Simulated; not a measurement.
**Ti3W2: properties of a relaxed candidate**

The task, for Ti3W2: compute bands, density of states and charges, tighten the relaxation, compute its phonons and get its elastic tensor.

Method: DFT PBE, scalar-relativistic, plane waves, PAW.

1 further run of the same task is left out (set aside as unsound or not needed). Runs told in other sessions of the task aren't counted.

**1. The system as given**

The structure is trigonal, space group R-3m (No. 166). Conventional cell: a = 4.545 Å, b = 4.545 Å, c = 13.692 Å, α = 90.00°, β = 90.00°, γ = 120.00°. Ti (site symmetry 3m) is surrounded by 4 W at 2.72 to 2.80 Å and 4 Ti at 2.76 to 2.82 Å. Around Ti (site symmetry -3m) lie 2 W at 2.71 Å and 6 Ti at 2.76 Å. W (site symmetry 3m) has 5 Ti at 2.71 to 2.80 Å and 3 W at 2.76 Å in its first shell of neighbours.

Coordinates:

```cif
data_structure
_symmetry_space_group_name_H-M 'R-3m:H'
_symmetry_Int_Tables_number 166
_cell_length_a 4.5452
_cell_length_b 4.5452
_cell_length_c 13.6916
_cell_angle_alpha 90.000
_cell_angle_beta 90.000
_cell_angle_gamma 120.000
_cell_volume 244.96
loop_
_atom_site_label
_atom_site_type_symbol
_atom_site_symmetry_multiplicity
_atom_site_Wyckoff_symbol
_atom_site_fract_x
_atom_site_fract_y
_atom_site_fract_z
_atom_site_occupancy
Ti1 Ti 6 c 0.66667 0.33333 0.93637 1
Ti2 Ti 3 a 0.00000 0.00000 0.00000 1
W1 W 6 c 0.33333 0.66667 0.86493 1
```

It is the end of an earlier relaxation with the same method, from a generated guess; it needn't be the stable form of this composition. At a tolerance of 0.05 Å it has space group R-3m (No. 166); it has 16.33 Å³/atom, an uncorrected energy of -0.01 eV/atom over the elements.

**2. Bands, states and charges**

input.yaml reads:

```yaml
crystal:
  lattice:
    - [2.2726032266, 1.3120880846, 4.5638584]
    - [-2.2726032266, 1.3120880846, 4.5638584]
    - [0.0, -2.6241761693, 4.5638584]
  atoms:
    - { symbol: Ti, position: [0.60304, 0.60304, 0.60304] }
    - { symbol: Ti, position: [0.39696, 0.39696, 0.39696] }
    - { symbol: Ti, position: [0.0, 0.0, 0.0] }
    - { symbol: W, position: [0.198259, 0.198259, 0.198259] }
    - { symbol: W, position: [0.801741, 0.801741, 0.801741] }
basis:
  ecutwfc: 420
kpoints:
  mp_grid: { grid: [12, 12, 12] }
  band_path:
    path:
      - [[0.0, 0.0, 0.0], [0.5, 0.5, 0.5], [0.77823095, 0.22176905, 0.5]]
      - [[0.5, -0.22176905, 0.22176905], [0.5, 0.0, 0.0], [0.0, 0.0, 0.0], [0.36088453, -0.36088453, 0.0]]
      - [[0.63911547, 0.0, 0.36088453], [0.5, 0.0, 0.5], [0.0, 0.0, 0.0]]
    npoints: 14
hamiltonian:
  xc: pbe
scf:
  occupations: { method: gaussian, width: 0.1 }
  n_extra_bands: 12
output:
  forces: true
  stress: true
  eigenvalues: true
  populations: true
  dos: { projected: true, de: 0.02, nscf_kmesh: { grid: [15, 15, 15] } }
  bader: true
  write_density: true
  write_potential: true
  elf: true
  volumetric_format: npy
```

On the command line:

```
$ dft run input.yaml --threads 1 --pin off --max-ram 3072MiB --backend cpu --events-out ev --progress --plain --runs-dir out
```

Log:

```text
Warning: RAYON_NUM_THREADS=1 ignored (pool sized by the plan → 1); use --threads N
scf.n_extra_bands = 12 over 32 filled bands (N_el = 64.0): the run solves 44 bands
Engine: dft, x86_64-unknown-linux-gnu
Pseudopotentials: kind: paw
Pseudopotential: Ti, paw, valence charge 12, recommended cutoff 420 eV (normal), Ti.paw
Pseudopotential: W, paw, valence charge 14, recommended cutoff 420 eV (normal), W.paw
Functional definition: PBE
  parameter kappa = 0.804
  parameter beta = 0.06672455060314922
  exchange = pbe_x(kappa = kappa, mu = beta*pi^2/3)
  correlation = pbe_c(beta = beta)
Crystal: 5 atoms, lattice volume = 81.653 Å³
Basis set: ecut = 420 eV, 1611 PW (Γ), exchange–correlation on 72×72×72 points (8 copies of the dense FFT grid, shifted against one another)
Bands: 44, of which v1, the nominal top of the filled ones, is band 32 counted from 1 (31 counted from 0)
Symmetry: 12 space group operations
Space group: R-3m (ITA 166), of the structure as read, at distance tolerance 4.3e-5 Å
k-points: 189 of 1728
Non-local potential: Ti, projectors of the file, l = 0: 3, l = 1: 2, l = 2: 3, l = 3: 1
Non-local potential: W, projectors of the file, l = 0: 3, l = 1: 2, l = 2: 2, l = 3: 1
PAW form: soft (Blöchl's): semilocal exchange-correlation on the pseudo side does not see the compensation charge
PAW one-centre angular grid: Ti, 590 points (default); XC on 64 Gauss nodes
PAW one-centre angular grid: W, 590 points (default); XC on 64 Gauss nodes
Initial density: superposition of atomic densities (neutral atoms: chi_scale 0, normalization atom), corrected by the library's trained network
Initial wavefunctions: pseudopotential atomic-orbital guess
Functional: x = pbe(κ = 0.804, μ = 0.2195149727645171), c = pbe(β = 0.06672455060314922)
SCF iter   1: F=—  HF=-28268.716609 eV  |F-HF|=—  |Δ(HF+E_count)|=         —  Δρ=1.09e-2  dr2=2.22e-1  ethr=1.77e-3  ⟨swp⟩=4.5  Hψ=30099  notcnv=0
preconditioner: auto → Kerker (q_TF=auto, 2.620 Å⁻¹)  [metal: Δε(μ)=0.002 eV  Ē_g=4.253 eV  σ=0.100 eV  W_gap=0.01  n_scr=20 (ndim 8)  ℏωp=20.1 eV  f_vac=0.000  D(μ)=6.43/eV (n_scr^D=70)]
SCF iter   2: F=—  HF=-28268.701846 eV  |F-HF|=—  |Δ(HF+E_count)|=   1.48e-2  Δρ=5.75e-3  dr2=6.26e-2  ethr=3.47e-4  ⟨swp⟩=1.0  Hψ=9828  notcnv=0
SCF iter   3: F=—  HF=-28268.696393 eV  |F-HF|=—  |Δ(HF+E_count)|=   5.45e-3  Δρ=5.57e-4  dr2=1.39e-4  ethr=9.79e-5  ⟨swp⟩=2.0  Hψ=8777  notcnv=0
SCF iter   4: F=—  HF=-28268.696396 eV  |F-HF|=—  |Δ(HF+E_count)|=   3.38e-6  Δρ=1.25e-4  dr2=2.48e-5  ethr=2.18e-7  ⟨swp⟩=2.0  Hψ=9779  notcnv=0
SCF iter   5: F=—  HF=-28268.696401 eV  |F-HF|=—  |Δ(HF+E_count)|=   5.14e-6  Δρ=1.91e-5  dr2=2.11e-7  ethr=3.88e-8  ⟨swp⟩=2.0  Hψ=9058  notcnv=0
SCF iter   6: F=-28268.696401 eV  HF=-28268.696401 eV  |F-HF|=1.76e-8  |Δ(HF+E_count)|=   3.94e-9  Δρ=5.62e-6  dr2=2.40e-8  ethr=1.56e-10  ⟨swp⟩=12.3  Hψ=50718  notcnv=0
SCF 1 converged in 6 iterations: F = -28268.696401 eV  dr2 = 2.40e-8
NSCF: frozen V_eff on 101 k-points
NSCF: frozen V_eff on 344 k-points
SCF converged after 6 iterations
Free energy (F): -28268.696401 eV
Harris-Foulkes:  -28268.696401 eV  (|F-HF|=1.76e-8)
Internal energy: -28268.662395 eV  (E = F + TS)
E sigma→0 (E₀):  -28268.679398 eV
Entropy (-TS):   -0.034006 eV (-6.801 meV/atom)
Fermi energy:    16.839309 eV
--- Per-component energies (eV) ---
  E_band       = -634.246411
  E_kinetic    = 1718.089287
  E_local      = -3600.828306  (includes V_loc(G=0)·N_el)
  E_nonlocal   = 26.427424
  E_hartree    = 1414.318183
  E_xc         = -826.396428
  E_vxc        = -843.733377  (∫ρ·V_xc dr)
  E_paw        = -20268.013622  (= ΣΔE_a)
  E_vpaw       = -762.839296  (= ΣTr[D̂ρ^β])
  E_aug_tail   = 0.000260  (compensation charges beyond the density's cutoff)
  E_ewald      = -6732.259193
  E_smearing   = -0.034006  (= −TS)
  E_closure    = 0.000000  (closes the sum)
  Σ components = -28268.696401   (vs F -28268.696401, Δ=0.00e0)
--- Forces (eV/Å), atoms counted from 1 ---
  atom   1  Ti     0.00000000    -0.00000000     0.00257666
  atom   2  Ti     0.00000000     0.00000000    -0.00257666
  atom   3  Ti    -0.00000000     0.00000000    -0.00000000
  atom   4  W     -0.00000000    -0.00000000     0.00622716
  atom   5  W      0.00000000     0.00000000    -0.00622716
  max |Σ_I F_I| component: 1.73e-18 eV/Å
--- Stress (GPa, compression-positive) ---
        0.010142       0.000000       0.000000
        0.000000       0.010142      -0.000000
        0.000000      -0.000000       0.027481
  P = ⅓ Tr σ = 0.0159 GPa (0.159 kbar)
--- Band table (eV; the first three rows and the last of 189) ---
  k-point 0: bands = ["-56.2981", "-56.2182", "-39.5360", "-39.3986", "-39.3822", "-20.7778", "-20.7778", "-20.5301", "-20.5077", "-20.3082", "-20.3082", "-15.9619", "-15.9619", "-15.8573", "-15.7348", "-15.7348", "-15.7095", "-15.5585", "-15.4993", "-15.4993", "9.6782", "14.2386", "14.2386", "15.0776", "15.0776", "15.2411", "15.3535", "15.3535", "15.5600", "15.5600", "15.7519", "16.4176", "17.0826", "17.5976", "17.6116", "17.6116", "19.7516", "19.7516", "20.1370", "20.1370", "20.1879", "20.1879", "20.4227", "20.4227"]
  k-point 1: bands = ["-56.2968", "-56.2194", "-39.5335", "-39.3995", "-39.3840", "-20.7813", "-20.7773", "-20.5251", "-20.5144", "-20.3069", "-20.3049", "-15.9676", "-15.9641", "-15.8542", "-15.7492", "-15.7293", "-15.6876", "-15.5592", "-15.5075", "-15.4986", "9.7777", "14.1795", "14.2808", "14.8589", "14.9882", "15.1001", "15.2368", "15.3720", "15.6015", "15.8207", "15.9937", "16.4971", "17.1515", "17.5890", "17.6434", "17.6688", "19.6349", "19.6783", "19.8465", "19.8513", "20.1801", "20.2047", "20.3501", "20.3816"]
  k-point 2: bands = ["-56.2933", "-56.2229", "-39.5263", "-39.4026", "-39.3884", "-20.7906", "-20.7753", "-20.5325", "-20.5109", "-20.3047", "-20.2960", "-15.9819", "-15.9690", "-15.8460", "-15.7639", "-15.7157", "-15.6533", "-15.5634", "-15.5276", "-15.4964", "10.0696", "14.0396", "14.4027", "14.4258", "14.7764", "14.9732", "15.1565", "15.4374", "15.7147", "16.0693", "16.3956", "16.7420", "17.2095", "17.5194", "17.8085", "17.8554", "19.0364", "19.2879", "19.5441", "19.8524", "20.0924", "20.1637", "20.2840", "20.3666"]
  k-point 188: bands = ["-56.2979", "-56.2183", "-39.5255", "-39.4277", "-39.3645", "-20.7765", "-20.7765", "-20.5123", "-20.5064", "-20.3117", "-20.3117", "-15.9532", "-15.9532", "-15.8057", "-15.7544", "-15.7544", "-15.7184", "-15.6320", "-15.4836", "-15.4836", "11.2198", "12.6534", "13.4579", "13.4579", "14.7459", "15.0833", "15.4796", "15.4796", "15.6852", "15.6852", "16.3857", "16.3857", "16.9944", "16.9944", "19.5474", "19.5732", "19.5732", "19.6714", "19.6714", "19.7867", "20.3207", "20.3207", "20.4211", "20.4211"]
--- Löwdin populations: 5 sites ---
  site symbol       q [e]
     0     Ti     11.7543
     1     Ti     11.7543
     2     Ti     11.7508
     3      W     14.0822
     4      W     14.0822
  spilling = 0.009001 (of n_electrons = 64.000000)
--- Bader charges: 5 sites ---
  site symbol  charge [e]  shift [e]
     0     Ti      0.8984     0.0031
     1     Ti      0.8984     0.0031
     2     Ti      0.8411     0.0015
     3      W     -1.3190     0.0038
     4      W     -1.3190     0.0038
  estimated error of the sums over rays = 6.8e-4 e
```

Run time: 2 min. Hardware: 1 thread of Intel Xeon Platinum 8375C at 2.90GHz (Ice Lake), shared host; peak memory 1 GiB.

Per atom:

| atom | Löwdin electrons | Bader charge (e) | Bader volume (Å³) |
| --- | --- | --- | --- |
| Ti1 | 11.75 | +0.90 | 11.7 |
| Ti2 | 11.75 | +0.90 | 11.7 |
| Ti3 | 11.75 | +0.84 | 11.9 |
| W4 | 14.08 | -1.32 | 23.2 |
| W5 | 14.08 | -1.32 | 23.2 |

The Löwdin counts miss 0.58 of the 64 electrons, which the atomic orbitals do not span, so they are no charges.

bands.tsv at the labelled points (eV, zero at the Fermi level; the bands nearest the Fermi level):

| point | band 29 | band 30 | band 31 | band 32 | band 33 | band 34 | band 35 | band 36 |
| --- | --- | --- | --- | --- | --- | --- | --- | --- |
| Γ | -1.28 | -1.28 | -1.09 | -0.42 | 0.24 | 0.76 | 0.77 | 0.77 |
| T | -1.15 | -1.15 | -0.45 | -0.45 | 0.15 | 0.15 | 2.71 | 2.73 |
| H2 | -0.67 | -0.60 | -0.40 | -0.29 | 0.01 | 0.28 | 0.56 | 1.59 |
| H0 | -0.67 | -0.60 | -0.40 | -0.29 | 0.01 | 0.28 | 0.56 | 1.59 |
| L | -0.84 | -0.48 | -0.34 | -0.17 | -0.09 | 0.31 | 1.48 | 1.57 |
| Γ | -1.28 | -1.28 | -1.09 | -0.42 | 0.24 | 0.76 | 0.77 | 0.77 |
| S0 | -0.83 | -0.76 | -0.35 | -0.29 | 0.11 | 0.17 | 0.27 | 1.74 |
| S2 | -0.83 | -0.76 | -0.35 | -0.29 | 0.11 | 0.17 | 0.27 | 1.74 |
| F | -1.29 | -1.19 | -0.42 | -0.27 | 0.58 | 0.91 | 1.30 | 1.82 |
| Γ | -1.28 | -1.28 | -1.09 | -0.42 | 0.24 | 0.76 | 0.77 | 0.77 |

Counts of states by energy window (eV from the Fermi level), total and by projection:

```
from  to  total  Ti 4s  Ti 3d  W 6s  W 5d
  -7  -6   0.32   0.15   0.00  0.12  0.00
  -6  -5   0.68   0.26   0.03  0.31  0.03
  -5  -4   1.00   0.23   0.12  0.47  0.12
  -4  -3   3.62   0.75   0.86  0.37  1.52
  -3  -2   4.96   0.41   1.59  0.25  2.59
  -2  -1   6.10   0.13   2.14  0.06  3.58
  -1   0   7.31   0.31   4.05  0.15  2.35
   0   1   5.01   0.20   3.43  0.09  0.83
   1   2   3.22   0.04   2.25  0.02  0.79
   2   3   7.70   0.04   5.62  0.03  1.89
```

The solved bands begin to run out at 3.4 eV, so nothing above is shown.

A further 40 or so states lie below the table's range.

Axes a, b and c in the maps are those of this run's conventional cell (a, b, c = 4.545, 4.545, 13.692 Å).

Density in a lattice plane of the grid's cell (edges 4.55 and 13.69 Å, at 0.000 of the third edge), which holds Ti and W.

Ten even steps from ' ' (0.18 e/Å³) to '@' (10.23 e/Å³):
```
::              
                
--..          ..
----          --
::              
                
::              
@@--          --
..              
                
..              
@@--          --
::              
                
::              
----          --
--..          ..
                
::              
@@--          --
```
Columns run along the first of these edges and rows up along the second, over one cell in 8 and 20 even steps from the bottom left corner. Atoms in the plane (fractional): Ti at (1.00, 0.60), Ti at (1.00, 0.40), Ti at (0.00, 0.00), W at (1.00, 0.20), W at (1.00, 0.80).

ELF in the same plane.

Ten even steps from '0' (0.00) to '9' (0.72):
```
83354533
45754575
95464645
09375739
95453545
45841485
74354534
08176718
73464643
14765674
73464643
08176718
74354534
45841485
95453545
09375739
95464645
45754575
83354533
09265629
```
Columns run along the first of these edges and rows up along the second, over one cell in 8 and 20 even steps from the bottom left corner. Atoms in the plane (fractional): Ti at (1.00, 0.60), Ti at (1.00, 0.40), Ti at (0.00, 0.00), W at (1.00, 0.20), W at (1.00, 0.80).

Both are smooth fields of the valence electrons: close to the nuclei they are not physical.

The highest ELF values outside the cores: 0.58 between the atoms, 1.7 Å from Ti.

(Part 1 of 3 ends here.)
